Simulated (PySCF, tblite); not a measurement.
# C3H6O3SeSi: geometry, infrared bands and NMR shifts

What infrared bands and NMR shifts should C3H6O3SeSi (`O=CO/C=C\O[SiH2][SeH]`) show?

Computed with tblite 0.8.0 and PySCF 2.14.0, with density-fitted response routines of our own, on a single molecule in the gas phase. Atoms count from 0, in the outputs and in this text.

### 1 The starting structure

14 atoms, charge 0, multiplicity 1; geometry from: force field or distance geometry start.

Bonds of the start (Å): O0–C1 1.26, C1–O2 1.39, O2–C3 1.36, C3–C4 1.32, C4–O5 1.40, O5–Si6 1.74, Si6–Se7 2.31, C1–H8 1.09, C3–H9 1.10, C4–H10 1.08, Si6–H11 1.47, Si6–H12 1.47, Se7–H13 1.55.

### 2 Relaxing the molecule with GFN2-xTB

The job: settings as JSON, then the geometry in Å.

```
{"job": {"kind": "relax", "xc": "GFN2-xTB", "basis": "xTB"}, "charge": 0, "multiplicity": 1}
O     -2.348100     0.775500    -0.934600
C     -2.717000     0.877400     0.261600
O     -2.307800     0.005800     1.267700
C     -1.489500    -1.070600     1.114600
C     -0.243200    -0.991100     0.696300
O      0.315100     0.239300     0.337500
Si     1.853700     0.297600    -0.481800
Se     3.270500     1.456000     0.921900
H     -3.375600     1.712000     0.495100
H     -1.900000    -2.053300     1.390900
H      0.323600    -1.904500     0.611700
H      1.620700     1.026200    -1.731800
H      2.394200    -1.045900    -0.705300
H      4.602600     0.675100     1.014000
```

Launch:

```bash
> OMP_NUM_THREADS=1 python probes_run.py task.json out
```

One launch serves the whole session: the jobs run in the order shown.

What it wrote:

```text
step      E/eV     max force
  0    -723.73252    4.709
  1    -724.02435    5.399
  2    -724.27199    1.089
  3    -724.36233    0.827
  4    -724.43638    0.862
  5    -724.46351    0.538
  6    -724.48468    0.364
  7    -724.49979    0.328
  8    -724.51072    0.366
  9    -724.51974    0.348
 10    -724.52705    0.255
 11    -724.53359    0.207
 12    -724.53946    0.227
 13    -724.54540    0.263
 14    -724.55083    0.189
 15    -724.55428    0.163
 16    -724.55636    0.107
 17    -724.55809    0.119
 18    -724.56011    0.131
 19    -724.56249    0.157
 20    -724.56495    0.149
 21    -724.56733    0.116
 22    -724.56962    0.120
 23    -724.57164    0.116
 24    -724.57315    0.093
 25    -724.57440    0.099
 26    -724.57589    0.111
 27    -724.57819    0.158
 28    -724.58163    0.218
 29    -724.58608    0.218
 30    -724.59104    0.191
 31    -724.59524    0.167
 32    -724.59791    0.152
 33    -724.59986    0.107
 34    -724.60168    0.123
 35    -724.60362    0.146
 36    -724.60568    0.161
 37    -724.60799    0.156
 38    -724.61032    0.112
 39    -724.61265    0.108
 40    -724.61448    0.146
 41    -724.61659    0.137
 42    -724.61813    0.112
 43    -724.61941    0.116
 44    -724.62033    0.118
 45    -724.62162    0.101
 46    -724.62266    0.073
 47    -724.62402    0.099
 48    -724.62482    0.107
 49    -724.62621    0.101
 50    -724.62696    0.083
 51    -724.62750    0.071
 52    -724.62805    0.071
 53    -724.62901    0.095
 54    -724.63031    0.086
 55    -724.63128    0.106
 56    -724.63212    0.077
 57    -724.63254    0.064
 58    -724.63320    0.057
 59    -724.63359    0.053
 60    -724.63411    0.063
 61    -724.63445    0.065
 62    -724.63491    0.054
 63    -724.63561    0.057
 64    -724.63650    0.068
 65    -724.63690    0.124
 66    -724.63784    0.089
 67    -724.63833    0.067
 68    -724.63892    0.047
 69    -724.63939    0.044
 70    -724.63986    0.036
 71    -724.64009    0.036
 72    -724.64021    0.036
 73    -724.64035    0.035
 74    -724.64061    0.046
 75    -724.64098    0.059
 76    -724.64139    0.049
 77    -724.64172    0.053
 78    -724.64197    0.053
 79    -724.64227    0.055
 80    -724.64274    0.066
 81    -724.64351    0.077
 82    -724.64463    0.089
 83    -724.64604    0.083
 84    -724.64716    0.081
 85    -724.64794    0.128
 86    -724.64915    0.101
 87    -724.65061    0.090
 88    -724.65197    0.119
 89    -724.65324    0.140
 90    -724.65437    0.133
 91    -724.65616    0.122
 92    -724.65839    0.099
 93    -724.66071    0.141
 94    -724.66220    0.139
 95    -724.66355    0.136
 96    -724.66506    0.149
 97    -724.66699    0.152
 98    -724.66946    0.210
 99    -724.67214    0.282
100    -724.67388    0.207
101    -724.67539    0.114
102    -724.67638    0.070
103    -724.67707    0.052
104    -724.67749    0.047
105    -724.67778    0.056
106    -724.67811    0.092
107    -724.67861    0.072
108    -724.67989    0.066
109    -724.68078    0.079
110    -724.68128    0.043
111    -724.68143    0.031
112    -724.68149    0.023
113    -724.68157    0.021
114    -724.68173    0.040
115    -724.68199    0.059
116    -724.68245    0.078
117    -724.68310    0.090
118    -724.68382    0.065
119    -724.68444    0.050
120    -724.68484    0.043
121    -724.68507    0.050
122    -724.68524    0.029
123    -724.68539    0.027
124    -724.68555    0.037
125    -724.68571    0.039
126    -724.68588    0.040
127    -724.68615    0.053
128    -724.68659    0.070
129    -724.68727    0.077
130    -724.68805    0.068
131    -724.68872    0.060
132    -724.68923    0.056
133    -724.68968    0.054
134    -724.69008    0.099
135    -724.69039    0.043
136    -724.69062    0.048
137    -724.69092    0.044
138    -724.69122    0.053
139    -724.69174    0.073
140    -724.69247    0.093
141    -724.69367    0.110
142    -724.69592    0.198
143    -724.69661    0.238
144    -724.70452    0.186
145    -724.71077    0.165
146    -724.70927    0.466
147    -724.71593    0.117
148    -724.71780    0.177
149    -724.71930    0.078
150    -724.71999    0.196
151    -724.72061    0.112
152    -724.72102    0.039
153    -724.72138    0.039
154    -724.72183    0.047
155    -724.72214    0.041
156    -724.72247    0.042
157    -724.72291    0.097
158    -724.72342    0.062
159    -724.72391    0.052
160    -724.72436    0.053
161    -724.72455    0.084
162    -724.72460    0.109
163    -724.72519    0.052
164    -724.72547    0.048
165    -724.72575    0.102
166    -724.72618    0.069
167    -724.72661    0.044
168    -724.72695    0.102
169    -724.72724    0.055
170    -724.72769    0.058
171    -724.72810    0.197
172    -724.72881    0.125
173    -724.72965    0.089
174    -724.72960    0.252
175    -724.73108    0.107
176    -724.73225    0.092
177    -724.73303    0.318
178    -724.73652    0.127
179    -724.73848    0.077
180    -724.72929    0.498
181    -724.74113    0.056
182    -724.74254    0.081
183    -724.74055    0.324
184    -724.74539    0.057
185    -724.74620    0.080
186    -724.74724    0.168
187    -724.74844    0.131
188    -724.74975    0.083
189    -724.75141    0.073
190    -724.75191    0.059
191    -724.75226    0.032
192    -724.75241    0.026
193    -724.75257    0.026
194    -724.75269    0.032
195    -724.75285    0.039
196    -724.75303    0.044
197    -724.75320    0.034
198    -724.75333    0.024
199    -724.75341    0.020
200    -724.75344    0.011
201    -724.75347    0.014
202    -724.75349    0.013
203    -724.75351    0.009
```

The steps of the relaxation: (not every step is listed)

```csv
step,energy from step 0 (eV),largest force (eV/Å)
0,0.0000,4.7089
1,-0.2918,5.3986
2,-0.5395,1.0888
3,-0.6298,0.8267
4,-0.7039,0.8616
5,-0.7310,0.5385
6,-0.7522,0.3635
7,-0.7673,0.3282
8,-0.7782,0.3664
27,-0.8457,0.1581
46,-0.8901,0.0727
65,-0.9044,0.1244
84,-0.9146,0.0814
103,-0.9445,0.0516
122,-0.9527,0.0292
141,-0.9611,0.1104
160,-0.9918,0.0526
179,-1.0060,0.0773
198,-1.0208,0.0244
199,-1.0209,0.0202
200,-1.0209,0.0108
201,-1.0209,0.0139
202,-1.0210,0.0132
203,-1.0210,0.0092
```

Close pairs (by a distance rule), those that changed most:

```csv
bond,before (Å),after (Å),change (Å)
O5–Si6,1.744,1.632,-0.112
Se7–H13,1.547,1.442,-0.105
C1–O2,1.393,1.319,-0.074
C4–O5,1.398,1.331,-0.067
O0–C1,1.256,1.199,-0.057
Si6–Se7,2.306,2.263,-0.044
O2–C3,1.361,1.389,+0.028
C3–H9,1.100,1.078,-0.023
```

The next job starts from the end point, and lists it.

### 3 Harmonic vibrations with GFN2-xTB

The job: settings as JSON, then the geometry in Å.

```
{"job": {"kind": "ir", "xc": "GFN2-xTB", "basis": "xTB"}, "charge": 0, "multiplicity": 1}
O     -0.806708     1.158785    -0.404869
C     -1.548184     1.204909     0.536776
O     -2.080047     0.186441     1.183751
C     -1.702637    -1.115137     0.879001
C     -0.462334    -1.543322     0.662543
O      0.644147    -0.807620     0.747018
Si     1.631528    -0.092635    -0.338166
Se     1.779494     2.101070     0.196916
H     -1.921611     2.141100     0.980643
H     -2.543316    -1.789430     0.880804
H     -0.308556    -2.594322     0.439416
H      1.176330    -0.278117    -1.705119
H      2.922191    -0.714270    -0.064216
H      3.219024     2.142074     0.263361
```

What it wrote:

```text
mode    cm-1     km/mol
  1      45.1      0.73
  2      58.3      1.69
  3      95.1     20.52
  4     121.1      1.67
  5     150.3      1.06
  6     191.6      0.25
  7     208.6     19.20
  8     250.6     11.25
  9     320.2     17.93
 10     393.3     33.06
 11     481.9     59.98
 12     500.6      6.86
 13     610.5     36.39
 14     627.9     69.94
 15     635.5     22.70
 16     734.1    198.97
 17     747.4    341.02
 18     765.4     38.53
 19     772.3    157.94
 20     827.7     19.26
 21     868.4     41.57
 22     921.5      6.86
 23     952.4     11.21
 24    1128.6    216.44
 25    1163.8    146.82
 26    1280.2    175.33
 27    1294.1     14.21
 28    1348.4     49.85
 29    1680.8     37.95
 30    1747.7    555.54
 31    2055.6    374.23
 32    2283.5    274.55
 33    2335.3    192.41
 34    2856.6     49.09
 35    3008.0     36.78
 36    3107.5      6.52
```

Which atoms move in the most intense modes:

```csv
cm⁻¹,km/mol,atoms
734,199.0,"H12 46 %, H11 24 %"
747,341.0,"Si6 22 %, H12 21 %, O5 16 %, C4 13 %"
1129,216.4,"H9 38 %, O5 17 %, C1 16 %, O2 11 %"
1280,175.3,"H9 33 %, O5 20 %, H10 18 %, C4 12 %"
1748,555.5,"C1 56 %, O0 36 %"
2056,374.2,H13 99 %
2284,274.6,H12 95 %
2335,192.4,H11 95 %
```

### 4 Nuclear shieldings: PBE0/pcSseg-1

The job, as its differences from that of step 3:

```diff
@@ -1,2 +1,2 @@
-{"job": {"kind": "ir", "xc": "GFN2-xTB", "basis": "xTB"}, "charge": 0, "multiplicity": 1}
+{"job": {"kind": "nmr", "xc": "PBE0", "basis": "pcSseg-1"}, "charge": 0, "multiplicity": 1}
 O     -0.806708     1.158785    -0.404869
```

With the program's defaults for keys left out, this is: GIAO PBE0/pcSseg-1 NMR shielding, non-relativistic, gas phase.

What it wrote:

```text
coarse grid: 59656 points
cycle   1  E = -3033.3979176423  dE =  5.034e-01  |g| = 1.178e+00  |ddm| = 3.603e+00
cycle   2  E = -3032.9859057744  dE =  4.120e-01  |g| = 1.812e+00  |ddm| = 1.788e+00
cycle   3  E = -3033.5538091701  dE = -5.679e-01  |g| = 4.132e-01  |ddm| = 1.402e+00
cycle   4  E = -3033.5802272934  dE = -2.642e-02  |g| = 1.765e-01  |ddm| = 3.493e-01
cycle   5  E = -3033.5856894131  dE = -5.462e-03  |g| = 3.198e-02  |ddm| = 1.137e-01
cycle   6  E = -3033.5858392623  dE = -1.498e-04  |g| = 6.293e-03  |ddm| = 2.471e-02
cycle   7  E = -3033.5858476673  dE = -8.405e-06  |g| = 2.078e-03  |ddm| = 7.395e-03
final grid: 124480 points
cycle   8  E = -3033.5858674497  dE =  7.406e-07  |g| = 2.887e-03  |ddm| = 4.298e-03
cycle   9  E = -3033.5858649834  dE =  2.466e-06  |g| = 4.625e-03  |ddm| = 5.672e-03
cycle  10  E = -3033.5858690017  dE = -4.018e-06  |g| = 7.875e-04  |ddm| = 3.521e-03
cycle  11  E = -3033.5858691240  dE = -1.223e-07  |g| = 7.873e-05  |ddm| = 5.338e-04
cycle  12  E = -3033.5858691251  dE = -1.166e-09  |g| = 1.244e-05  |ddm| = 5.715e-05
cycle  13  E = -3033.5858691251  dE = -2.819e-11  |g| = 5.545e-06  |ddm| = 1.448e-05
converged SCF energy = -3033.5858691251

GIAO shielding tensors (ppm)
atom      isotropic    diamagn.    paramagn.     s11        s22        s33       span
  0 O     -109.095     405.376    -514.471   -397.915   -213.166    283.797    681.712
  1 C       22.424     250.878    -228.455    -79.453     68.469     78.255    157.708
  2 O       92.243     397.705    -305.462    -59.990    130.288    206.431    266.422
  3 C       56.752     253.413    -196.662    -29.404     92.378    107.281    136.685
  4 C       45.977     250.231    -204.254    -43.927     70.339    111.520    155.447
  5 O      219.320     400.090    -180.770    124.331    191.395    342.234    217.903
  6 Si     363.443     878.588    -515.145    299.113    368.915    422.302    123.189
  7 Se    2118.232    3002.104    -883.872   1841.600   2017.867   2495.229    653.630
  8 H       23.688      27.744      -4.056     19.120     23.548     28.396      9.275
  9 H       25.716      29.492      -3.776     22.574     26.952     27.623      5.049
 10 H       25.278      29.301      -4.023     21.415     25.595     28.823      7.408
 11 H       26.005      29.435      -3.430     21.923     24.954     31.138      9.215
 12 H       26.126      28.626      -2.500     21.233     24.858     32.287     11.054
 13 H       30.972      29.893       1.079     21.187     24.470     47.258     26.071
```

Wall time 31 s (1 thread of Intel Xeon 6975P-C, shared host); peak memory 0.82 GiB.

The references, computed at this level on geometries of the same kind, shield at (ppm): 1H TMS 31.72, 13C TMS 186.9, 29Si TMS 349.2, 17O H2O 336.1, 77Se Me2Se 1758. Their shielding less the atom's gives the shift. The references are single molecules in the gas phase, so shifts against H2O, NH3, PH3, H3PO4 or CFCl3 are not on the usual liquid scales and can be off by tens of ppm. Atoms listed in one row are averaged.

```csv
atoms,environment,σ (ppm),δ (ppm)
C1,ester carbonyl carbon,22.4,164.5
C4,alkene carbon bearing oxygen,46.0,140.9
C3,alkene carbon bearing oxygen,56.8,130.2
H8,hydrogen on an ester carbonyl carbon,23.69,8.03
H10,hydrogen on an alkene carbon bearing oxygen,25.28,6.44
H9,hydrogen on an alkene carbon bearing oxygen,25.72,6.00
"H11, H12","hydrogen on a silicon bonded to O, Se",26.07,5.65
H13,hydrogen on a selenium bonded to Si,30.97,0.75
O0,ester carbonyl oxygen,-109.1,445.2
O2,ester alkoxy oxygen,92.2,243.8
O5,"oxygen bonded to C, Si",219.3,116.8
Si6,"silicon bonded to O, Se, 2 H",363.4,-14.3
Se7,"selenium bonded to Si, H",2118,-360
```

Charges from the same density, by scheme (e):

```
atoms  Mulliken    IAO  Hirshfeld  ESP fit
   O0     -0.44  -0.44      -0.21    -0.44
   C1      0.47   0.41       0.19     0.63
   O2     -0.40  -0.29      -0.08    -0.33
   C3      0.08  -0.04      -0.01     0.03
   C4      0.17   0.04       0.03    -0.22
   O5     -0.59  -0.58      -0.20    -0.11
  Si6      0.86   0.88       0.34     0.18
  Se7     -0.42  -0.22      -0.11    -0.31
```

Mayer bond orders: O0–C1 1.87, C1–O2 1.13, O2–C3 0.90, C3–C4 1.83, C4–O5 0.99, O5–Si6 0.85, Si6–Se7 0.99.

The fields below are evaluated on a grid from the run's orbitals.

Frontier orbitals at PBE0/pcSseg-1, with the share of their density that lies nearest to each atom:

```
orbital  energy (eV)                   lies on
   HOMO        -6.79        Se7 78 %; H13 10 %
   LUMO        -0.63  C1 36 %; O0 21 %; C4 9 %
```

ELF in a plane through or near 9 of the atoms.

Ten even steps from ' ' (0.00) to '@' (1.00):
```
                                                        
                                                        
                                ..                      
              ..::....      ==@@@@@@==                  
            ..==++++==..    **@@@@@@##                  
          ..--##%%%%%%--    ==@@@@@@..                  
        ..::==++::::##==  ..==++++--::----              
      ::**%%##..==##::==  --**==++%%##%%##::            
      ==@@@@@@--::::**==  ..::::++##==%%==              
      ..**##++==##%%%%==....    ..**##==::..            
          ..  ::++--    ****==..++--++++@@@@%%..        
              ++**..**::%%####++**%%::%%@@@@@@::        
          ..##@@@@@@--..####**--::==::==@@@@%%          
          --@@@@@@@@%%..--::..##@@@@--    ::            
          ..##@@@@@@++      ..@@@@@@%%                  
              ==**==..      ..%%@@@@**                  
                              ..++--                    
                                                        
                                                        
                                                        
```
The map spans 12.6 Å across and 10.7 Å up, centred on the molecule. Atoms in the plane (x, y in Å): C1 (1.0, 1.7), O2 (2.0, 1.0), C3 (2.1, -0.4), C4 (1.0, -1.2), Se7 (-2.4, 1.3), H8 (1.1, 2.7), H9 (3.1, -0.7), H10 (1.2, -2.3), H12 (-2.5, -1.7).

log10 of the density (e/Å³) in the same plane.

Values, 10 rows by 14 columns:
```
-4.0 -3.6 -3.0 -2.9 -3.4 -4.0 -4.0 -4.0 -4.0 -4.0 -4.0 -4.0 -4.0 -4.0
-4.0 -4.0 -3.2 -2.9 -3.1 -3.2 -3.7 -2.9 -2.4 -3.0 -4.0 -4.0 -4.0 -4.0
-4.0 -4.0 -2.9 -2.0 -1.5 -1.7 -2.4 -1.3 -0.4 -1.5 -3.0 -4.0 -4.0 -4.0
-4.0 -3.3 -1.8 -0.8  0.3 -0.3 -1.3 -0.4  0.3 -0.5 -1.3 -3.2 -4.0 -4.0
-4.0 -3.0 -1.2 -0.2  0.6 -0.1 -1.1 -0.7 -0.1  0.8 -0.6 -2.5 -4.0 -4.0
-4.0 -3.5 -2.1 -1.4 -0.5  0.0 -0.3 -0.4 -0.2  1.4 -0.1 -1.6 -3.2 -4.0
-4.0 -4.0 -2.8 -1.4  0.0 -0.2  0.0  0.1  0.9 -0.4 -0.6 -1.7 -3.4 -4.0
-4.0 -4.0 -3.1 -2.0 -1.1 -1.4 -1.8 -1.3 -0.1 -1.2 -2.6 -3.5 -4.0 -4.0
-4.0 -4.0 -4.0 -3.2 -2.7 -2.9 -3.4 -2.7 -2.1 -2.6 -3.7 -4.0 -4.0 -4.0
-4.0 -4.0 -4.0 -4.0 -4.0 -4.0 -4.0 -4.0 -4.0 -4.0 -4.0 -4.0 -4.0 -4.0
```
The map spans 12.6 Å across and 10.7 Å up, centred on the molecule. Atoms in the plane (x, y in Å): C1 (1.0, 1.7), O2 (2.0, 1.0), C3 (2.1, -0.4), C4 (1.0, -1.2), Se7 (-2.4, 1.3), H8 (1.1, 2.7), H9 (3.1, -0.7), H10 (1.2, -2.3), H12 (-2.5, -1.7).

On the surface of density 0.002 e/bohr³ the electrostatic potential runs from -1.23 V near O0 to 1.33 V near H9.

### 5 Summary of results

```
                                                              quantity                             value
                             strongest single infrared mode (GFN2-xTB)             1748 cm⁻¹, 556 km/mol
                                          zero-point energy (GFN2-xTB)                     52.3 kcal/mol
                                13C shifts against TMS (PBE0/pcSseg-1)           164.5, 140.9, 130.2 ppm
1H shifts against TMS (PBE0/pcSseg-1, means over atoms taken as alike)  8.03, 6.44, 6.00, 5.65, 0.75 ppm
                                17O shifts against H2O (PBE0/pcSseg-1)           445.2, 243.8, 116.8 ppm
                               29Si shifts against TMS (PBE0/pcSseg-1)                         -14.3 ppm
                             77Se shifts against Me2Se (PBE0/pcSseg-1)                          -360 ppm
                                 surface potential, least and greatest                -1.23 V and 1.33 V
```

What this shows: Relaxing lowered the energy by 1.021 eV in 203 steps; the close pair that moved most is O5–Si6, from 1.744 to 1.632 Å. No mode is imaginary among the 36: a minimum at this level. The strongest single mode, at 1748 cm⁻¹, moves mainly C1 and O0. Unscaled tight-binding wavenumbers are off by several per cent, some by more. Its intensities can rank the bands wrongly. The most deshielded carbon is C1 (ester carbonyl carbon), at 164.5 ppm: it is a carbonyl in resonance with an O or N lone pair, the region of acids, esters and amides. At PBE0/pcSseg-1, counted by nearest atom on the grid, the HOMO lies on Se7 78 %; H13 10 %, the LUMO on C1 36 %; O0 21 %. Spin-orbit coupling is left out, which matters for shieldings and couplings at and beside the heavy atoms.
